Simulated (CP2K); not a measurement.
Crystal: CsLiCr2Te2S3.

```
CELL_PARAMETERS angstrom
7.05684 0.00000 0.00000
0.00000 3.98060 0.00000
-2.67333 0.00000 8.68168
ATOMIC_POSITIONS crystal
Cs 0.07739 0.00000 0.37706
Li 0.86424 0.50000 0.78883
Cr 0.12646 0.00000 0.94616
Cr 0.59290 0.50000 0.97165
Te 0.50838 0.00000 0.15270
Te 0.55612 0.00000 0.74893
S 0.87426 0.00000 0.68502
S 0.25176 0.50000 0.84402
S 0.96294 0.50000 0.05357
```

The cell was built by a generator and needn't be a form met in nature.

```yaml
Program: CP2K 2026.2
Task: single point
Functional: PBE
Potentials_or_basis: POTENTIAL_UZH Cs GTH-PBE-q9, Li GTH-PBE-q3, Te GTH-PBE-q6, S GTH-PBE-q6; GTH_POTENTIALS Cr GTH-PBE-q14; TZVP-MOLOPT-PBE-GTH, TZVP-MOLOPT-SR-GTH basis
Density_cutoff: 6803 eV
k_mesh: 4 × 7 × 3
Occupations: fermi-dirac, width 0.05 eV
Spin: collinear spin, ferromagnetic start
Starting_moments: "[0.0, 0.0, 3.0, 3.0, 0.0, 0.0, 0.0, 0.0, 0.0] μB"
```

On this cell: pressure 0.8 GPa; largest force 0.225 eV/Å; net moment 6.00 μB per cell; site moments Cs +0.01; Li +0.00; Cr +3.59, +3.47; Te -0.41, -0.16; S -0.06, -0.26, -0.17 μB.

The same run follows on a disturbed copy (atoms moved at random, drawn with an rms of 0.05 Å):

```
Cs Li Cr Te S
1.0
     7.05684    0.00000    0.00000
     0.00000    3.98060    0.00000
    -2.67333    0.00000    8.68168
Cs Li Cr Te S
1 1 2 2 3
Direct
  0.06996 0.00115 0.37417
  0.86006 0.50255 0.79328
  0.13190 0.99690 0.94993
  0.59523 0.50058 0.97054
  0.50452 0.99390 0.14769
  0.55492 0.99861 0.75319
  0.87067 0.98935 0.68192
  0.25414 0.50768 0.84419
  0.95789 0.50603 0.05263
```

What does the disturbed cell give?

The energy moves by +8.8 meV/atom; pressure 1.1 GPa; largest force 0.625 eV/Å; net moment 6.00 μB per cell; site moments Cs +0.01; Li +0.00; Cr +3.60, +3.44; Te -0.40, -0.17; S -0.06, -0.27, -0.16 μB.

Forces on the atoms (eV/Å):
```
Cs   0.025  0.019  0.123
Li   0.146 -0.340 -0.295
Cr  -0.405  0.118 -0.462
Cr  -0.150 -0.046  0.138
Te   0.159  0.130  0.505
Te   0.051  0.016 -0.419
S    0.109  0.374  0.213
S   -0.238 -0.203 -0.080
S    0.281 -0.086  0.245
```

Stress tensor (GPa, compression positive):
```
 1.14 -0.03  0.09
-0.03  0.73 -0.05
 0.09 -0.05  1.46
```

The forces don't sum to zero, so they hold noise of the program's grid.

Caveats: the basis of atomic orbitals isn't converged, which shifts pressures, moduli and gaps; only a ferromagnetic start was run, and an antiferromagnetic order may lie lower in energy.

Cost: of two timed runs behind this (PBE single point; inputs of 9 atoms), the shorter took 55 s of wall time and the longer 90 s, on 6 MPI ranks of Intel Xeon Platinum 8488C (Sapphire Rapids). Launch command: `OMP_NUM_THREADS=1 mpirun -n 6 cp2k.psmp -i cslicr2te2s3_scf.inp -o cslicr2te2s3_scf.out`. The hosts were shared with other jobs, which can slow a run.
